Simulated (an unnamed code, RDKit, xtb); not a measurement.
# C4H7F2NO: ranking a sample of isomers

A sample of isomers of C4H7F2NO is drawn. Aim: find which of them has the lowest free energy at 298.15 K, then its properties. The sample is small against all isomers, and the most stable one of this formula need not be in it.

Plan: many cheap relaxations first (GFN2-xTB), then density-functional screening, relaxation at PBE0-D3(BJ)/def2-SVP, vibrations (at GFN2-xTB) and a final energy. The numbers are computed, not measured.

### Step 1. Possible bonding patterns

Isomers were taken from a list of plausible structures; this is a sample, not all of them. That gives 14 candidates.

```csv
label,SMILES,spin
c023,NC(=O)C[C@H](F)CF,singlet
c034,N=C(CO)CC(F)F,singlet
c162,CC(=N)COC(F)F,singlet
c215,CNC(=O)C(C)(F)F,singlet
c227,CC(=O)NCC(F)F,singlet
c297,NC(=O)[C@H](F)CCF,singlet
c377,CN(C=O)CC(F)F,singlet
c516,N=CCCOC(F)F,singlet
c674,NC(=O)CCC(F)F,singlet
c730,C[C@H](C(N)=O)C(F)F,singlet
c734,CNC(=O)CC(F)F,singlet
c909,C=NCCOC(F)F,singlet
c927,C/N=C\[C@H](F)OCF,singlet
c980,C=N[C@H](C)OC(F)F,singlet
```

Candidates are built by distance geometry, with a force field where one applies, in up to four conformers (letters a to d).

### Step 2. Cheap relaxation of all starts

All 50 starts are relaxed the same way. One of them, c162b (taken from a list of plausible isomers, embedded by distance geometry and MMFF94), in full:

start.xyz

```xyz
15
c162b
C      0.033756     0.385250    -0.626958
C     -0.325242    -0.246382     0.708754
C     -1.361809     0.508453     1.605827
C     -3.034590    -1.053682     1.722700
F     -3.888192    -0.191786     1.065605
F     -3.793516    -1.692991     2.695881
N      0.150730    -1.328042     1.080059
O     -2.094300    -0.334422     2.404739
H     -0.860215     0.450256    -1.276521
H      0.763304    -0.290461    -1.145136
H      0.452223     1.340156    -0.505047
H     -0.173880    -1.582494     2.084111
H     -0.798920     1.260746     2.209213
H     -2.035657     1.147567     0.908218
H     -2.632932    -1.811238     1.036127
```

Launch:

```bash
$ xtb start.xyz --gfn 2 --opt
```

What it wrote (excerpt; [...] marks lines left out):

```text
* xtb version 6.7.1
[...]
          :  # basis functions                  39          :
[...]
          :  # electrons                        48          :
[...]
          :  Hamiltonian                  GFN2-xTB          :
[...]
          :  net charge                          0          :
          :  unpaired electrons                  0          :
[...]
   *** convergence criteria satisfied after 10 iterations ***
[...]
   *** GEOMETRY OPTIMIZATION CONVERGED AFTER 16 ITERATIONS ***
[...]
   *** convergence criteria satisfied after 3 iterations ***
[...]
         ::                     SUMMARY                     ::
         :::::::::::::::::::::::::::::::::::::::::::::::::::::
         :: total energy             -28.566479012637 Eh    ::
         :: gradient norm              0.000577862078 Eh/a0 ::
         :: HOMO-LUMO gap              3.900573693899 eV    ::
         ::.................................................::
         :: SCC energy               -28.799164290406 Eh    ::
         :: -> isotropic ES            0.058393008291 Eh    ::
         :: -> anisotropic ES         -0.000125065242 Eh    ::
         :: -> anisotropic XC         -0.002245375229 Eh    ::
         :: -> dispersion             -0.008883737670 Eh    ::
         :: repulsion energy           0.232685277769 Eh    ::
         :: add. restraining           0.000000000000 Eh    ::
         :: total charge               0.000000000000 e     ::
         :::::::::::::::::::::::::::::::::::::::::::::::::::::
[...]
        24        2.0000           -0.3974258             -10.8145 (HOMO)
        25                         -0.2540824              -6.9139 (LUMO)
[...]
     #   Z          covCN         q      C6AA      α(0)
     1   6          3.762    -0.130    23.035     6.842
     2   6          2.863     0.113    25.504     8.278
     3   6          3.714     0.052    19.832     6.363
     4   6          3.382     0.448    17.101     6.437
     5   9          0.786    -0.236    11.614     4.026
     6   9          0.787    -0.200    11.231     3.959
     7   7          1.780    -0.311    28.873     7.958
     8   8          1.703    -0.289    18.800     5.854
     9   1          0.925     0.066     2.129     2.282
    10   1          0.925     0.084     1.938     2.177
    11   1          0.925     0.063     2.164     2.300
    12   1          0.860     0.154     1.371     1.834
    13   1          0.924     0.088     1.903     2.157
    14   1          0.924     0.055     2.260     2.351
[...]
     #   Z sym  total        # sym  WBO       # sym  WBO       # sym  WBO
 ---------------------------------------------------------------------------
     1   6      3.991 --     2      1.025    10      0.979    11      0.967
                             9      0.961
     2   6      3.968 --     7      1.932     1      1.025     3      0.966
     3   6      3.916 --     2      0.966    14      0.964    13      0.950
                             8      0.939
     4   6      3.872 --     8      1.042     6      0.961    15      0.932
                             5      0.917
     5   9      1.036 --     4      0.917
     6   9      1.071 --     4      0.961
     7   7      3.037 --     2      1.932    12      0.942
     8   8      2.138 --     4      1.042     3      0.939
     9   1      0.996 --     1      0.961
    10   1      0.993 --     1      0.979
[...]
molecular dipole:
                 x           y           z       tot (Debye)
 q only:        0.907       0.690      -0.928
   full:        0.633       0.920      -0.883       3.617
molecular quadrupole (traceless):
[...]
          | TOTAL ENERGY              -28.566479012637 Eh   |
          | GRADIENT NORM               0.000577862078 Eh/α |
          | HOMO-LUMO GAP               3.900573693899 eV   |
           -------------------------------------------------
[...]
```

### Step 3. The minima found

50 of the 50 relaxations converged; 2 ended on a minimum already found. 48 distinct structures remain, the lowest 22 here:

```csv
label,start,SMILES after,spin,energy (kcal/mol)
c215a,drawn,CNC(=O)C(C)(F)F,singlet,0.0
c227a,drawn,CC(=O)NCC(F)F,singlet,0.4
c227d,drawn,CC(=O)NCC(F)F,singlet,0.4
c674a,drawn,NC(=O)CCC(F)F,singlet,0.9
c734a,drawn,CNC(=O)CC(F)F,singlet,0.9
c730c,drawn,C[C@H](C(N)=O)C(F)F,singlet,1.2
c227b,drawn,CC(=O)NCC(F)F,singlet,1.2
c730a,drawn,C[C@H](C(N)=O)C(F)F,singlet,1.4
c730d,drawn,C[C@H](C(N)=O)C(F)F,singlet,2.0
c674b,drawn,NC(=O)CCC(F)F,singlet,2.1
c730b,drawn,C[C@H](C(N)=O)C(F)F,singlet,2.2
c674c,drawn,NC(=O)CCC(F)F,singlet,2.2
c674d,drawn,NC(=O)CCC(F)F,singlet,3.2
c377a,drawn,CN(C=O)CC(F)F,singlet,3.2
c377b,drawn,CN(C=O)CC(F)F,singlet,4.4
c297a,drawn,NC(=O)[C@H](F)CCF,singlet,5.0
c377d,drawn,CN(C=O)CC(F)F,singlet,5.1
c023b,drawn,NC(=O)C[C@H](F)CF,singlet,5.5
c297d,drawn,NC(=O)[C@H](F)CCF,singlet,5.6
c297c,drawn,NC(=O)[C@H](F)CCF,singlet,5.7
c377c,drawn,CN(C=O)CC(F)F,singlet,5.7
c023c,drawn,NC(=O)C[C@H](F)CF,singlet,6.2
```

### Step 4. Screening with a density functional

A choice of the minima (the low ones first, few conformers of a pattern, up to a cap) and the lowest that fell apart get a single point at r2SCAN-D4/def2-SVP on the tight-binding geometry, and one at HF/STO-3G for comparison. The lowest singlets are also tried as triplets at the same geometry (label ending in t). Within 30 kcal/mol but not screened, among others: c227b, c730d, c730b, c674c, c674d, c377d, c297c, c377c, c023a, c023d and 19 more. The first, c215a:

input.yaml

```yaml
crystal:
  periodic: [false, false, false]
  atoms:
    - {symbol: C, position_ang: [-0.100763, -2.256147, -1.222510]}
    - {symbol: C, position_ang: [0.777116, -1.608452, 0.961488]}
    - {symbol: C, position_ang: [0.457795, -1.678175, 2.478596]}
    - {symbol: C, position_ang: [1.576488, -1.178558, 3.359051]}
    - {symbol: F, position_ang: [0.120203, -2.970151, 2.797125]}
    - {symbol: F, position_ang: [-0.696947, -0.972753, 2.701402]}
    - {symbol: "N", position_ang: [-0.164336, -2.201765, 0.216884]}
    - {symbol: O, position_ang: [1.769623, -1.059017, 0.541918]}
    - {symbol: H, position_ang: [-0.970850, -1.765287, -1.660244]}
    - {symbol: H, position_ang: [-0.061454, -3.291422, -1.564517]}
    - {symbol: H, position_ang: [0.804103, -1.736451, -1.532630]}
    - {symbol: H, position_ang: [-0.951305, -2.639978, 0.671852]}
    - {symbol: H, position_ang: [1.248727, -1.162636, 4.395270]}
    - {symbol: H, position_ang: [2.430920, -1.840190, 3.249781]}
    - {symbol: H, position_ang: [1.855628, -0.179279, 3.038285]}
basis:
  gaussian:
    orbitals: def2-SVP
hamiltonian:
  xc: r2scan
  dispersion: d4
scf:
  lower_state_search: "off"
```

Launch:

```bash
$ dft run input.yaml --threads 4 --pin off --max-ram 7830MiB --events-out events.jsonl --progress --plain --runs-dir runs
```

What it wrote (excerpt; [...] marks lines left out):

```text
Warning: RAYON_NUM_THREADS=4 ignored (pool sized by the plan → 4); use --threads N
Functional definition: r2SCAN
  name "r2SCAN"
[...]
1649 factors; their error is unknown
[...]
mean field -13216.93750830 eV, -485.7134946681 hartree, gradient 5.7e-6 eV, S^2 0.000000; 0 other end points of the search recorded, 0 dependent functions left out
reference -13216.93751797 eV, -485.7134950233 hartree; 32, 32 occupied and 115, 115 virtual orbitals, 1649 factors
Total energy: -13217.01996538 eV, -485.7165249098 hartree
Checks for a lower state left out: stability, starts, cluster_reference, orbital_swaps, neighbouring_geometries, increment
```

Wall time 2.1 s (4 threads of Arm Neoverse V1, shared host); peak memory 0.2 GiB.

Relative energies in kcal/mol, each column from its lowest structure that stays in one piece:

```csv
label,SMILES,spin,GFN2-xTB,HF/STO-3G,r2SCAN-D4/def2-SVP
c674a,NC(=O)CCC(F)F,singlet,0.9,1.0,0.0
c730c,C[C@H](C(N)=O)C(F)F,singlet,1.2,1.6,0.4
c730a,C[C@H](C(N)=O)C(F)F,singlet,1.4,2.5,0.6
c674b,NC(=O)CCC(F)F,singlet,2.1,2.5,0.6
c215a,CNC(=O)C(C)(F)F,singlet,0.0,0.4,3.2
c227a,CC(=O)NCC(F)F,singlet,0.4,0.0,4.9
c227d,CC(=O)NCC(F)F,singlet,0.4,0.0,5.0
c734a,CNC(=O)CC(F)F,singlet,0.9,3.1,6.2
c297d,NC(=O)[C@H](F)CCF,singlet,5.6,10.5,9.5
c297a,NC(=O)[C@H](F)CCF,singlet,5.0,10.1,10.0
c734b,CNC(=O)CC(F)F,singlet,6.2,3.6,10.4
c023c,NC(=O)C[C@H](F)CF,singlet,6.2,9.7,11.5
c023b,NC(=O)C[C@H](F)CF,singlet,5.5,10.8,12.5
c377a,CN(C=O)CC(F)F,singlet,3.2,7.6,14.4
c377b,CN(C=O)CC(F)F,singlet,4.4,8.0,15.5
c980a,C=N[C@H](C)OC(F)F,singlet,22.7,16.0,36.4
c730ct,C[C@H](C(N)=O)C(F)F,triplet,–,–,121.0
c674at,NC(=O)CCC(F)F,triplet,–,–,123.5
```

Measured from c674a, GFN2-xTB misplaces c980a by 15 kcal/mol against r2SCAN-D4/def2-SVP, so minima dropped on its energies alone could hide the lowest isomer.

### Step 5. Third filter: density-functional geometries

6 candidates are relaxed at PBE0-D3(BJ)/def2-SVP (chosen among the lowest in one piece, one conformer a pattern). The first, c674a:

input.yaml

```yaml
basis:
  gaussian:
    orbitals: def2-SVP
crystal:
  periodic: [false, false, false]
  atoms:
    - symbol: C
      position_ang: [0.465255, -1.021424, 0.608737]
    - symbol: C
      position_ang: [-1.038404, -0.922142, 0.383519]
    - symbol: C
      position_ang: [-1.811909, -0.916726, 1.699510]
    - symbol: C
      position_ang: [-1.553221, 0.358457, 2.486163]
    - symbol: F
      position_ang: [-1.922469, 1.451610, 1.762718]
    - symbol: F
      position_ang: [-2.312764, 0.386414, 3.608095]
    - symbol: N
      position_ang: [1.186942, -0.994135, -0.534061]
    - symbol: O
      position_ang: [0.978897, -1.123223, 1.698718]
    - symbol: H
      position_ang: [2.190340, -1.044856, -0.476457]
    - symbol: H
      position_ang: [0.760858, -0.886380, -1.436505]
    - symbol: H
      position_ang: [-1.353116, -1.775110, -0.220665]
    - symbol: H
      position_ang: [-1.252072, -0.009689, -0.177626]
    - symbol: H
      position_ang: [-1.500310, -1.755696, 2.322351]
    - symbol: H
      position_ang: [-2.884073, -0.988550, 1.507862]
    - symbol: H
      position_ang: [-0.502251, 0.484742, 2.778667]
hamiltonian:
  xc: {name: PBE0}
  dispersion: d3bj
scf:
  lower_state_search: "off"
relax:
  f_tol: 0.006
```

Launch:

```bash
$ dft run input.yaml --threads 4 --pin off --max-ram 7830MiB --events-out events.jsonl --progress --plain --runs-dir runs
```

What it wrote (excerpt; [...] marks lines left out):

```text
Warning: RAYON_NUM_THREADS=4 ignored (pool sized by the plan → 4); use --threads N
[...]
Functional definition: PBE0
  name "PBE0"
[...]
1636 factors; integrals over basis functions are off by at most 3.1e-4 eV
[...]
mean field -13209.85161438 eV, -485.4530928694 hartree, gradient 3.3e-6 eV, S^2 0.000000; 0 other end points of the search recorded, 0 dependent functions left out
[...]
reference -13209.85163898 eV, -485.4530937734 hartree; 32, 32 occupied and 115, 115 virtual orbitals, 1636 factors
relax step   1: F+E_penalty+E_count = -13210.12718548 eV  Δ(F+E_penalty+E_count) = +0.000e0 eV  max|allowed force component| = 8.767e-1 eV/Å  Δτ_max = 0.0000 Å  (16 SCF iters, accepted)
[...]
relax step   3: F+E_penalty+E_count = -13210.15779169 eV  Δ(F+E_penalty+E_count) = -3.289e-3 eV  max|allowed force component| = 1.076e-1 eV/Å  Δτ_max = 0.0174 Å  (21 SCF iters, accepted)
[...]
Atom 6 at     1.198212    -1.007525    -0.560272 Å, force     0.000832    -0.001258     0.005386 eV/Å
Atom 7 at     0.990145    -1.115823     1.683583 Å, force    -0.000867     0.001332    -0.000452 eV/Å
Atom 8 at     2.205615    -1.065990    -0.492319 Å, force     0.000733     0.000510    -0.004706 eV/Å
Atom 9 at     0.771127    -0.907795    -1.469014 Å, force     0.000712    -0.000241    -0.000612 eV/Å
Atom 10 at    -1.360884    -1.768727    -0.218197 Å, force    -0.000009     0.000349    -0.001100 eV/Å
Atom 11 at    -1.257242    -0.007896    -0.188878 Å, force     0.000039     0.000825     0.000499 eV/Å
Atom 12 at    -1.488132    -1.743948     2.337216 Å, force    -0.000156    -0.000342     0.000013 eV/Å
Atom 13 at    -2.873221    -0.973210     1.523947 Å, force    -0.000476    -0.000066    -0.000217 eV/Å
Atom 14 at    -0.528149     0.490802     2.837002 Å, force    -0.000389    -0.000297    -0.000211 eV/Å
Dipole moment:     0.170048    -0.272138    -0.924662 e Å
Checks for a lower state left out: stability, starts, cluster_reference, orbital_swaps, neighbouring_geometries, increment
```

It took 23 s on 4 threads of Arm Neoverse V1, shared host; peak memory 0.39 GiB.

Energy change by step (eV): 0.0000, -0.0273, -0.0306, -0.0309, -0.0312, -0.0312, -0.0312, -0.0312, -0.0313.

After the run. Bond lengths: C1–C2 1.521 Å, C2–C3 1.517 Å, C3–C4 1.508 Å, C4–F5 1.361 Å, C4–F6 1.353 Å, C1–N7 1.357 Å, C1–O8 1.215 Å, N7–H9 1.011 Å, N7–H10 1.009 Å, C2–H11 1.103 Å, C2–H12 1.103 Å, C3–H13 1.099 Å, C3–H14 1.101 Å, C4–H15 1.101 Å. Some angles: C1–C2–C3 112.9°, C2–C1–N7 114.9°, C2–C1–O8 122.6°, N7–C1–O8 122.5°, C2–C3–C4 113.4°, C3–C4–F5 109.8°, C3–C4–F6 109.5°, F5–C4–F6 107.4°, C1–C2–H11 108.2°, C1–C2–H12 109.1°.

### Step 6. The relaxed candidates

```csv
label,spin,r2SCAN-D4/def2-SVP (kcal/mol),"PBE0-D3(BJ)/def2-SVP, relaxed (kcal/mol)",time
c674a,singlet,0.0,0.0,23 s
c730c,singlet,0.4,0.6,72 s
c215a,singlet,3.2,3.8,51 s
c227a,singlet,4.9,4.8,2.1 min
c734a,singlet,6.2,6.0,21 s
c297d,singlet,9.5,9.2,32 s
```

c674a: Bond lengths: C1–C2 1.521 Å, C2–C3 1.517 Å, C3–C4 1.508 Å, C4–F5 1.361 Å, C4–F6 1.353 Å, C1–N7 1.357 Å, C1–O8 1.215 Å, N7–H9 1.011 Å, N7–H10 1.009 Å, C2–H11 1.103 Å, C2–H12 1.103 Å, C3–H13 1.099 Å, C3–H14 1.101 Å, C4–H15 1.101 Å. Some angles: C1–C2–C3 112.9°, C2–C1–N7 114.9°, C2–C1–O8 122.6°, N7–C1–O8 122.5°, C2–C3–C4 113.4°, C3–C4–F5 109.8°, C3–C4–F6 109.5°, F5–C4–F6 107.4°, C1–C2–H11 108.2°, C1–C2–H12 109.1°.

c730c: Bond lengths: C1–C2 1.519 Å, C2–C3 1.537 Å, C2–C4 1.517 Å, C4–F5 1.348 Å, C4–F6 1.365 Å, C3–N7 1.355 Å, C3–O8 1.213 Å, C1–H9 1.097 Å, C1–H10 1.097 Å, C1–H11 1.100 Å, C2–H12 1.105 Å, N7–H13 1.011 Å, N7–H14 1.010 Å, C4–H15 1.105 Å. Some angles: C1–C2–C3 110.5°, C1–C2–C4 111.2°, C3–C2–C4 112.2°, C2–C3–N7 115.6°, C2–C3–O8 121.5°, N7–C3–O8 122.9°, C2–C4–F5 110.4°, C2–C4–F6 110.7°, F5–C4–F6 106.5°, C1–C2–H12 110.0°.

c215a: Bond lengths: C2–C3 1.541 Å, C3–C4 1.498 Å, C3–F5 1.369 Å, C3–F6 1.357 Å, C1–N7 1.438 Å, C2–N7 1.348 Å, C2–O8 1.214 Å, C1–H9 1.102 Å, C1–H10 1.102 Å, C1–H11 1.098 Å, N7–H12 1.012 Å, C4–H13 1.098 Å, C4–H14 1.098 Å, C4–H15 1.097 Å. Some angles: C2–C3–C4 113.1°, C2–C3–F5 109.7°, C2–C3–F6 107.1°, C4–C3–F5 110.3°, C4–C3–F6 110.2°, F5–C3–F6 106.1°, C3–C2–N7 114.4°, C3–C2–O8 119.9°, N7–C2–O8 125.7°, C1–N7–C2 122.4°.

c227a: Bond lengths: C1–C2 1.510 Å, C3–C4 1.510 Å, C4–F5 1.358 Å, C4–F6 1.348 Å, C2–N7 1.367 Å, C3–N7 1.433 Å, C2–O8 1.214 Å, C1–H9 1.099 Å, C1–H10 1.100 Å, C1–H11 1.099 Å, N7–H12 1.011 Å, C3–H13 1.103 Å, C3–H14 1.099 Å, C4–H15 1.104 Å. Some angles: C1–C2–N7 115.2°, C1–C2–O8 122.4°, N7–C2–O8 122.4°, C3–C4–F5 109.3°, C3–C4–F6 109.7°, F5–C4–F6 107.9°, C4–C3–N7 111.9°, C2–N7–C3 121.8°, C2–C1–H9 114.0°, C2–C1–H10 108.5°.

### Step 7. Vibrations and thermal terms

The lowest few in one piece go on as finalists (c297d drops out). In this search the thermal terms come from GFN2-xTB at its own nearest minimum. The first, c674a:

start.xyz

```xyz
15
c674a
C      0.474614    -1.020455     0.587054
C     -1.030312    -0.914873     0.396128
C     -1.790702    -0.894076     1.708680
C     -1.571624     0.365982     2.507291
F     -1.914976     1.451033     1.761300
F     -2.372768     0.355792     3.597504
N      1.198212    -1.007525    -0.560272
O      0.990145    -1.115823     1.683583
H      2.205615    -1.065990    -0.492319
H      0.771127    -0.907795    -1.469014
H     -1.360884    -1.768727    -0.218197
H     -1.257242    -0.007896    -0.188878
H     -1.488132    -1.743948     2.337216
H     -2.873221    -0.973210     1.523947
H     -0.528149     0.490802     2.837002
```

Launch:

```bash
$ xtb start.xyz --gfn 2 --ohess tight
```

What it wrote (excerpt; [...] marks lines left out):

```text
* xtb version 6.7.1
[...]
          :  # basis functions                  39          :
[...]
          :  # electrons                        48          :
[...]
          :  Hamiltonian                  GFN2-xTB          :
[...]
          :  net charge                          0          :
          :  unpaired electrons                  0          :
[...]
   *** convergence criteria satisfied after 10 iterations ***
[...]
   *** GEOMETRY OPTIMIZATION CONVERGED AFTER 8 ITERATIONS ***
[...]
   *** convergence criteria satisfied after 3 iterations ***
[...]
         ::                     SUMMARY                     ::
         :::::::::::::::::::::::::::::::::::::::::::::::::::::
         :: total energy             -28.601843034158 Eh    ::
         :: gradient norm              0.000255277470 Eh/a0 ::
         :: HOMO-LUMO gap              5.174550860888 eV    ::
         ::.................................................::
         :: SCC energy               -28.843550556972 Eh    ::
         :: -> isotropic ES            0.068292533713 Eh    ::
         :: -> anisotropic ES          0.001203048136 Eh    ::
         :: -> anisotropic XC         -0.005586438730 Eh    ::
         :: -> dispersion             -0.008773234243 Eh    ::
         :: repulsion energy           0.241707522814 Eh    ::
         :: add. restraining           0.000000000000 Eh    ::
         :: total charge              -0.000000000000 e     ::
         :::::::::::::::::::::::::::::::::::::::::::::::::::::
[...]
        24        2.0000           -0.4125859             -11.2270 (HOMO)
        25                         -0.2224245              -6.0525 (LUMO)
[...]
molecular dipole:
                 x           y           z       tot (Debye)
 q only:        0.338      -0.704      -1.776
   full:        0.413      -0.732      -2.084       5.712
molecular quadrupole (traceless):
[...]
          | TOTAL ENERGY              -28.601843034159 Eh   |
          | TOTAL ENTHALPY            -28.480122862469 Eh   |
          | TOTAL FREE ENERGY         -28.523829580745 Eh   |
          | GRADIENT NORM               0.000255293343 Eh/α |
[...]
```

### Step 8. Thermal terms of the finalists

As xtb prints them, at 298.15 K, with its own treatment of low modes:

```csv
label,SMILES,spin,lowest mode (cm⁻¹),zero-point (kcal/mol),G − E (kcal/mol)
c674a,NC(=O)CCC(F)F,singlet,39,70.3,49.0
c730c,C[C@H](C(N)=O)C(F)F,singlet,45,70.2,49.0
c215a,CNC(=O)C(C)(F)F,singlet,29,69.5,48.0
c227a,CC(=O)NCC(F)F,singlet,31,69.8,47.9
c734a,CNC(=O)CC(F)F,singlet,10,70.0,48.1
```

(Continued in part 2 of 2.)
